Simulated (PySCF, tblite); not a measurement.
# C₅H₁₁GaGe: geometry, infrared bands and NMR shifts

What infrared bands and NMR shifts should C₅H₁₁GaGe (`[GaH2][CH2][C@@H]1C=[CH][GeH2][CH2]1`) show?

Programs: tblite 0.8.0 and PySCF 2.14.0, with density-fitted response routines of our own. Each step states its level of theory. These are calculated values for one molecule in the gas phase, unless marked as measured. Atoms are numbered from 0 throughout.

**1. The starting structure**

18 atoms, charge 0, multiplicity 1; geometry from: force field or distance geometry start.

Bonds of the start (Å): Ga0–C1 1.89, C1–C2 1.51, C2–C3 1.45, C3–C4 1.31, C4–Ge5 1.95, Ge5–C6 1.99, C6–C2 1.52, Ga0–H7 1.54, Ga0–H8 1.67, C1–H9 1.10, C1–H10 1.12, C2–H11 1.12, C3–H12 1.12, C4–H13 1.07, Ge5–H14 1.53, Ge5–H15 1.51, C6–H16 1.09, C6–H17 1.11.

**2. Optimising the geometry with GFN2-xTB**

What the job is given:

```
{"job": {"kind": "relax", "xc": "GFN2-xTB", "basis": "xTB"}, "charge": 0, "multiplicity": 1}
Ga     2.951700    -0.410400     0.304600
C      1.243700    -0.993500    -0.272700
C     -0.083300    -0.325300     0.000500
C     -1.158100    -1.084500    -0.616400
C     -2.293600    -0.477000    -0.872100
Ge    -2.020600     1.372200    -0.302500
C     -0.050200     1.123400    -0.463700
H      4.361800    -1.011100     0.484600
H      3.162900     1.220100     0.032700
H      1.364800    -1.012900    -1.365600
H      1.182900    -2.010200     0.182500
H     -0.188900    -0.262500     1.117100
H     -1.055700    -2.177400    -0.839300
H     -3.171600    -0.894000    -1.324300
H     -2.444100     1.539100     1.153100
H     -2.562000     2.387100    -1.281800
H      0.286900     1.258700    -1.490400
H      0.464600     1.764500     0.277200
```

Run with:

```console
$ OMP_NUM_THREADS=1 python probes_run.py task.json out
```

The driver reads the jobs from task.json and runs them one after another.

Log:

```text
step      E/eV     max force
  0    -525.64740    2.730
  1    -525.92926    1.830
  2    -526.07269    0.954
  3    -526.18130    0.921
  4    -526.23616    0.977
  5    -526.29725    0.693
  6    -526.33378    0.594
  7    -526.36778    0.429
  8    -526.38434    0.261
  9    -526.39808    0.282
 10    -526.41504    0.384
 11    -526.43239    0.414
 12    -526.44707    0.279
 13    -526.45902    0.268
 14    -526.46914    0.278
 15    -526.47691    0.207
 16    -526.48226    0.191
 17    -526.48702    0.190
 18    -526.49270    0.239
 19    -526.49881    0.232
 20    -526.50379    0.166
 21    -526.50749    0.142
 22    -526.51044    0.153
 23    -526.51307    0.150
 24    -526.51560    0.123
 25    -526.51797    0.113
 26    -526.52034    0.117
 27    -526.52290    0.124
 28    -526.52558    0.123
 29    -526.52809    0.118
 30    -526.53035    0.103
 31    -526.53280    0.117
 32    -526.53601    0.172
 33    -526.53988    0.180
 34    -526.54380    0.204
 35    -526.54747    0.163
 36    -526.55081    0.142
 37    -526.55358    0.126
 38    -526.55588    0.118
 39    -526.55780    0.105
 40    -526.55956    0.113
 41    -526.56136    0.113
 42    -526.56310    0.111
 43    -526.56469    0.104
 44    -526.56610    0.086
 45    -526.56732    0.077
 46    -526.56831    0.078
 47    -526.56907    0.060
 48    -526.56968    0.059
 49    -526.57025    0.054
 50    -526.57081    0.054
 51    -526.57131    0.046
 52    -526.57172    0.047
 53    -526.57212    0.045
 54    -526.57265    0.053
 55    -526.57340    0.061
 56    -526.57424    0.071
 57    -526.57497    0.071
 58    -526.57564    0.066
 59    -526.57652    0.095
 60    -526.57779    0.118
 61    -526.57924    0.100
 62    -526.58031    0.063
 63    -526.58089    0.061
 64    -526.58135    0.065
 65    -526.58203    0.072
 66    -526.58289    0.077
 67    -526.58360    0.062
 68    -526.58397    0.043
 69    -526.58423    0.046
 70    -526.58446    0.034
 71    -526.58497    0.047
 72    -526.58521    0.039
 73    -526.58547    0.033
 74    -526.58564    0.024
 75    -526.58579    0.025
 76    -526.58591    0.022
 77    -526.58601    0.023
 78    -526.58609    0.021
 79    -526.58617    0.022
 80    -526.58625    0.022
 81    -526.58633    0.020
 82    -526.58640    0.015
 83    -526.58645    0.015
 84    -526.58649    0.015
 85    -526.58654    0.019
 86    -526.58660    0.021
 87    -526.58668    0.021
 88    -526.58677    0.024
 89    -526.58688    0.025
 90    -526.58702    0.040
 91    -526.58719    0.039
 92    -526.58735    0.027
 93    -526.58749    0.028
 94    -526.58766    0.033
 95    -526.58789    0.053
 96    -526.58822    0.058
 97    -526.58858    0.046
 98    -526.58888    0.048
 99    -526.58917    0.054
100    -526.58959    0.063
101    -526.59031    0.083
102    -526.59147    0.116
103    -526.59258    0.105
104    -526.59239    0.099
105    -526.59433    0.071
106    -526.59483    0.057
107    -526.59549    0.052
108    -526.59661    0.087
109    -526.59831    0.105
110    -526.60093    0.120
111    -526.59977    0.182
112    -526.60355    0.097
113    -526.60452    0.090
114    -526.60541    0.077
115    -526.60679    0.084
116    -526.60843    0.075
117    -526.60939    0.066
118    -526.61015    0.054
119    -526.61080    0.055
120    -526.61137    0.056
121    -526.61187    0.057
122    -526.61210    0.049
123    -526.61248    0.042
124    -526.61290    0.034
125    -526.61338    0.031
126    -526.61370    0.039
127    -526.61393    0.039
128    -526.61415    0.040
129    -526.61448    0.051
130    -526.61488    0.042
131    -526.61522    0.037
132    -526.61545    0.034
133    -526.61562    0.045
134    -526.61579    0.049
135    -526.61598    0.033
136    -526.61614    0.020
137    -526.61621    0.021
138    -526.61636    0.032
139    -526.61653    0.032
140    -526.61670    0.021
141    -526.61682    0.022
142    -526.61692    0.021
143    -526.61703    0.024
144    -526.61718    0.030
145    -526.61742    0.040
146    -526.61773    0.046
147    -526.61812    0.055
148    -526.61858    0.049
149    -526.61904    0.042
150    -526.61927    0.058
151    -526.61971    0.045
152    -526.62010    0.035
153    -526.62071    0.043
154    -526.62113    0.052
155    -526.62159    0.055
156    -526.62202    0.048
157    -526.62228    0.038
158    -526.62236    0.037
159    -526.62253    0.021
160    -526.62264    0.021
161    -526.62275    0.015
162    -526.62283    0.017
163    -526.62291    0.018
164    -526.62297    0.013
165    -526.62301    0.013
166    -526.62305    0.014
167    -526.62309    0.017
168    -526.62313    0.017
169    -526.62316    0.014
170    -526.62320    0.012
171    -526.62325    0.013
172    -526.62329    0.014
173    -526.62332    0.015
174    -526.62336    0.016
175    -526.62342    0.016
176    -526.62350    0.021
177    -526.62361    0.022
178    -526.62372    0.028
179    -526.62383    0.025
180    -526.62391    0.023
181    -526.62398    0.024
182    -526.62405    0.021
183    -526.62410    0.019
184    -526.62415    0.013
185    -526.62418    0.009
```

Relaxation path: (not every step is listed)

```tsv
step	energy from step 0 (eV)	largest force (eV/Å)
0	0.0000	2.7296
1	-0.2819	1.8304
2	-0.4253	0.9539
3	-0.5339	0.9207
4	-0.5888	0.9765
5	-0.6499	0.6927
6	-0.6864	0.5944
7	-0.7204	0.4292
8	-0.7369	0.2606
25	-0.8706	0.1128
42	-0.9157	0.1112
59	-0.9291	0.0952
76	-0.9385	0.0224
93	-0.9401	0.0279
110	-0.9535	0.1204
127	-0.9665	0.0387
144	-0.9698	0.0296
161	-0.9754	0.0154
178	-0.9763	0.0283
180	-0.9765	0.0234
181	-0.9766	0.0238
182	-0.9767	0.0209
183	-0.9767	0.0189
184	-0.9768	0.0131
185	-0.9768	0.0092
```

Close pairs (by a distance rule), those that changed most:

```tsv
bond	before (Å)	after (Å)	change (Å)
Ga0–C1	1.895	2.031	+0.136
Ga0–H8	1.666	1.582	-0.085
C2–C3	1.453	1.504	+0.051
Ga0–H7	1.543	1.584	+0.041
C3–H12	1.120	1.083	-0.037
C1–C2	1.511	1.537	+0.026
C2–H11	1.123	1.102	-0.021
Ge5–H14	1.525	1.506	-0.019
```

The next job starts from the end point, and lists it.

**3. Infrared spectrum with GFN2-xTB**

What the job is given:

```
{"job": {"kind": "ir", "xc": "GFN2-xTB", "basis": "xTB"}, "charge": 0, "multiplicity": 1}
Ga     2.806639    -0.012216     0.050469
C      1.288361    -1.121436    -0.718216
C      0.048206    -0.559341    -0.005262
C     -1.225394    -1.179981    -0.509496
C     -2.304340    -0.433210    -0.715665
Ge    -1.930838     1.423977    -0.288702
C     -0.007257     0.971503    -0.145943
H      2.971425     0.132129     1.619719
H      3.895588     0.797045    -0.762818
H      1.187661    -0.978638    -1.802720
H      1.365462    -2.201085    -0.540458
H      0.131455    -0.813127     1.063919
H     -1.206436    -2.249717    -0.677346
H     -3.233143    -0.855101    -1.063839
H     -2.561136     1.925095     0.984145
H     -2.246587     2.432917    -1.359365
H      0.485448     1.265756    -1.080686
H      0.526124     1.461748     0.675849
```

Log:

```text
mode    cm-1     km/mol
  1      49.9      1.75
  2      69.0      0.57
  3      79.0      1.07
  4     118.7      0.59
  5     204.5      0.83
  6     289.0      4.91
  7     317.6     26.67
  8     348.0     55.10
  9     395.3     16.52
 10     424.2    215.99
 11     462.6     64.71
 12     524.0     11.15
 13     544.6     71.93
 14     580.6     28.66
 15     592.4     93.75
 16     635.0     56.69
 17     686.3     40.97
 18     711.6    497.97
 19     715.8     63.64
 20     751.1      9.96
 21     791.3     88.60
 22     843.4    240.47
 23     874.0     48.81
 24     913.5      2.84
 25    1014.2     33.90
 26    1047.7      8.90
 27    1059.6     11.50
 28    1111.0      2.59
 29    1128.5      9.98
 30    1153.4      8.50
 31    1205.4      5.37
 32    1256.2      0.65
 33    1275.5      1.99
 34    1291.2      0.35
 35    1430.9      0.77
 36    1441.0      2.69
 37    1542.3    287.98
 38    1586.9    765.60
 39    1632.2     27.60
 40    1937.3    285.48
 41    1994.9    501.02
 42    2832.8     32.03
 43    2878.3     11.39
 44    2884.8     90.68
 45    2900.3     33.45
 46    2903.1     56.36
 47    3038.1     44.15
 48    3077.4     46.60
```

Which atoms move in the most intense modes:

```tsv
cm⁻¹	km/mol	atoms
424	216.0	H7 45 %, H8 34 %
592	93.8	H14 46 %, H15 37 %
712	498.0	H7 33 %, H8 31 %, C4 14 %
843	240.5	H15 48 %, H14 47 %
1542	288.0	H7 60 %, H8 37 %
1587	765.6	H8 61 %, H7 37 %
1937	285.5	H14 58 %, H15 41 %
1995	501.0	H15 58 %, H14 41 %
```

**4. Nuclear shieldings: PBE0/pcSseg-1**

The job, as its differences from that of step 3:

```diff
@@ -1,2 +1,2 @@
-{"job": {"kind": "ir", "xc": "GFN2-xTB", "basis": "xTB"}, "charge": 0, "multiplicity": 1}
+{"job": {"kind": "nmr", "xc": "PBE0", "basis": "pcSseg-1"}, "charge": 0, "multiplicity": 1}
 Ga     2.806639    -0.012216     0.050469
```

Method: GIAO PBE0/pcSseg-1 NMR shielding, non-relativistic, gas phase.

Log:

```text
coarse grid: 67928 points
cycle   1  E = -4197.6050867512  dE = -5.431e-01  |g| = 1.314e+00  |ddm| = 4.040e+00
cycle   2  E = -4197.5056097589  dE =  9.948e-02  |g| = 1.473e+00  |ddm| = 1.467e+00
cycle   3  E = -4197.7473218592  dE = -2.417e-01  |g| = 1.411e-01  |ddm| = 9.963e-01
cycle   4  E = -4197.7504745404  dE = -3.153e-03  |g| = 7.022e-02  |ddm| = 1.928e-01
cycle   5  E = -4197.7516273795  dE = -1.153e-03  |g| = 1.515e-02  |ddm| = 7.435e-02
cycle   6  E = -4197.7516786238  dE = -5.124e-05  |g| = 4.520e-03  |ddm| = 1.461e-02
cycle   7  E = -4197.7516829830  dE = -4.359e-06  |g| = 9.027e-04  |ddm| = 4.397e-03
final grid: 141464 points
cycle   8  E = -4197.7517219485  dE =  1.012e-07  |g| = 1.187e-03  |ddm| = 2.437e-03
cycle   9  E = -4197.7517214311  dE =  5.174e-07  |g| = 1.889e-03  |ddm| = 2.489e-03
cycle  10  E = -4197.7517222685  dE = -8.373e-07  |g| = 1.964e-04  |ddm| = 1.520e-03
cycle  11  E = -4197.7517222776  dE = -9.150e-09  |g| = 3.406e-05  |ddm| = 2.046e-04
cycle  12  E = -4197.7517222779  dE = -2.910e-10  |g| = 3.455e-06  |ddm| = 4.080e-05
converged SCF energy = -4197.7517222779

GIAO shielding tensors (ppm)
atom      isotropic    diamagn.    paramagn.     s11        s22        s33       span
  0 Ga    1156.862    2636.537   -1479.676    961.033   1093.745   1415.807    454.774
  1 C      152.412     251.436     -99.024    121.263    150.703    185.269     64.006
  2 C      139.289     249.950    -110.661    118.433    140.251    159.183     40.750
  3 C       18.788     254.475    -235.688    -97.265     29.231    124.397    221.661
  4 C       58.516     258.673    -200.157    -46.151     60.638    161.063    207.214
  5 Ge    1418.270    2753.706   -1335.436   1235.336   1447.626   1571.848    336.512
  6 C      168.658     254.853     -86.195    137.609    165.528    202.836     65.227
  7 H       24.960      27.849      -2.889     19.543     22.200     33.137     13.594
  8 H       24.957      27.193      -2.236     19.146     21.387     34.337     15.190
  9 H       30.116      31.526      -1.410     27.054     29.320     33.974      6.921
 10 H       30.129      30.731      -0.602     25.231     27.490     37.666     12.434
 11 H       28.468      33.517      -5.049     25.187     27.182     33.035      7.847
 12 H       24.787      31.743      -6.956     22.417     24.751     27.192      4.775
 13 H       25.559      30.651      -5.093     23.677     25.933     27.066      3.389
 14 H       27.011      28.497      -1.486     20.545     21.471     39.018     18.474
 15 H       27.026      28.582      -1.555     20.516     21.467     39.096     18.581
 16 H       31.450      32.848      -1.398     24.819     32.571     36.961     12.142
 17 H       30.447      32.309      -1.862     24.469     31.088     35.784     11.315
```

Wall time 81 s (1 thread of Arm Neoverse V1, shared host); peak memory 1 GiB.

Shifts follow as δ = σ(reference) − σ, with reference shieldings (ppm) from runs at the same level and on the same kind of geometry: 1H TMS 31.72, 13C TMS 186.9, 73Ge GeMe4 1331. The references are single molecules in the gas phase. Atoms listed in one row are averaged.

```tsv
atoms	environment	σ (ppm)	δ (ppm)
C3	alkene CH	18.8	168.1
C4	alkene CH	58.5	128.4
C2	allylic sp3 CH	139.3	47.6
C1	sp3 CH2 bonded to Ga	152.4	34.5
C6	sp3 CH2 bonded to Ge	168.7	18.3
H12	hydrogen on an alkene CH	24.79	6.93
H7, H8	hydrogen on a Ga bonded to C	24.96	6.76
H13	hydrogen on an alkene CH	25.56	6.16
H14	hydrogen on a germanium bonded to 2 C, in a 5-membered ring	27.01	4.71
H15	hydrogen on a germanium bonded to 2 C, in a 5-membered ring	27.03	4.69
H11	hydrogen on an allylic sp3 CH	28.47	3.25
H9	hydrogen on an sp3 CH2 bonded to Ga	30.12	1.60
H10	hydrogen on an sp3 CH2 bonded to Ga	30.13	1.59
H17	hydrogen on an sp3 CH2 bonded to Ge	30.45	1.27
H16	hydrogen on an sp3 CH2 bonded to Ge	31.45	0.27
Ga0	Ga bonded to C, 2 H	1157	–
Ge5	germanium bonded to 2 C, 2 H, in a 5-membered ring	1418	-87
```

The run also stored atomic charges by several schemes (e):

```tsv
atoms	Mulliken	IAO	Hirshfeld	ESP fit
Ga0	0.49	0.51	0.41	0.75
C1	-0.52	-0.53	-0.19	-0.74
C2	-0.32	-0.10	-0.03	0.49
C3	-0.01	-0.12	-0.04	-0.22
C4	-0.39	-0.41	-0.15	-0.39
Ge5	0.56	0.63	0.34	0.45
C6	-0.53	-0.50	-0.15	-0.40
```

Mayer bond orders: Ga0–C1 0.82, C1–C2 0.99, C2–C3 1.01, C3–C4 1.85, C4–Ge5 0.90, Ge5–C6 0.91, C6–C2 0.98.

Ring of atoms C2, C3, C4, Ge5, C6: NICS(0) -3.7, NICS(1) -3.7, NICS(1)zz -1.9 ppm (means of both faces).

Orbitals, density, ELF and potential are computed afterwards from the orbital file.

Frontier orbitals at PBE0/pcSseg-1, with the share of their density that lies nearest to each atom:

```tsv
orbital	energy (eV)	lies on
HOMO	-7.39	C4 28 %; C3 21 %; C1 13 %
LUMO	-1.34	Ga0 45 %; H7, H8 about 15 % each; H17 7 %
```

ELF in a plane through or near 9 of the atoms.

Ten even steps from ' ' (0.00) to '@' (1.00):
```
                                                        
                                                        
                                                        
                                                        
                        ....        ....                
          ....        ..++++::..::::::--::              
      ..--==--::..    --####++**++..::..--..            
      ::==++==....    ::##**::%%--==++++..::            
      ::====..**++....  ==::--**==--**==....            
        ..::..****::--..==%%%%++..--++##**..            
          ....--::--##++**==**--..++##%%**::            
            ..--**%%==--@@++##%%**##**::%%%%++          
              ::==##**==++--**--::%%++%%@@@@@@==        
              ..++@@@@@@--  ==%%**++--**@@@@@@--        
              ..%%@@@@@@..  ##@@@@**    ++##--          
                ++@@@@%%    %%@@@@**                    
                  ..::      --%%%%::                    
                                                        
                                                        
                                                        
```
The map spans 12.6 Å across and 10.0 Å up, centred on the molecule. Atoms in the plane (x, y in Å): Ga0 (-2.8, 0.4), C1 (-1.4, -1.0), C3 (1.1, -1.3), C4 (2.2, -0.8), Ge5 (2.1, 1.1), C6 (0.1, 1.0), H10 (-1.6, -2.0), H12 (0.9, -2.4), H13 (3.1, -1.4).

On the surface of density 0.002 e/bohr³ the electrostatic potential runs from -0.50 V near C4 to 1.89 V near Ga0.

**5. What came out**

| quantity | value |
| --- | --- |
| strongest single infrared mode (GFN2-xTB) | 1587 cm⁻¹, 766 km/mol |
| zero-point energy (GFN2-xTB) | 79.4 kcal/mol |
| 13C shifts against TMS (PBE0/pcSseg-1) | 168.1, 128.4, 47.6, 34.5, 18.3 ppm |
| 1H shifts against TMS (PBE0/pcSseg-1, means over atoms taken as alike) | 6.93, 6.76, 6.16, 4.71, 4.69, 3.25, 1.60, 1.59, 1.27, 0.27 ppm |
| 73Ge shifts against GeMe4 (PBE0/pcSseg-1) | -87 ppm |
| shieldings of Ga (PBE0/pcSseg-1) | Ga0 1156.9 ppm |
| surface potential, least and greatest | -0.50 V and 1.89 V |

**Reading.** Over 185 steps the energy fell by 0.977 eV; of the close pairs, Ga0–C1 changed most, 1.895 to 2.031 Å. No mode is imaginary among the 48: a minimum at this level. The strongest single mode, at 1587 cm⁻¹, moves mainly H8 and H7. GFN2-xTB is a fitted tight-binding method: band positions and strengths are rough. Its intensities can rank the bands wrongly. At PBE0/pcSseg-1: Shielding is most anisotropic at Ga0 (span 455 ppm, paramagnetic term -1480 ppm). At PBE0/pcSseg-1, counted by nearest atom on the grid, the HOMO lies on C4 28 %; C3 21 %, the LUMO on Ga0 45 %; H7, H8 about 15 % each. Spin-orbit coupling is left out, which matters for shieldings and couplings at and beside the heavy atoms.
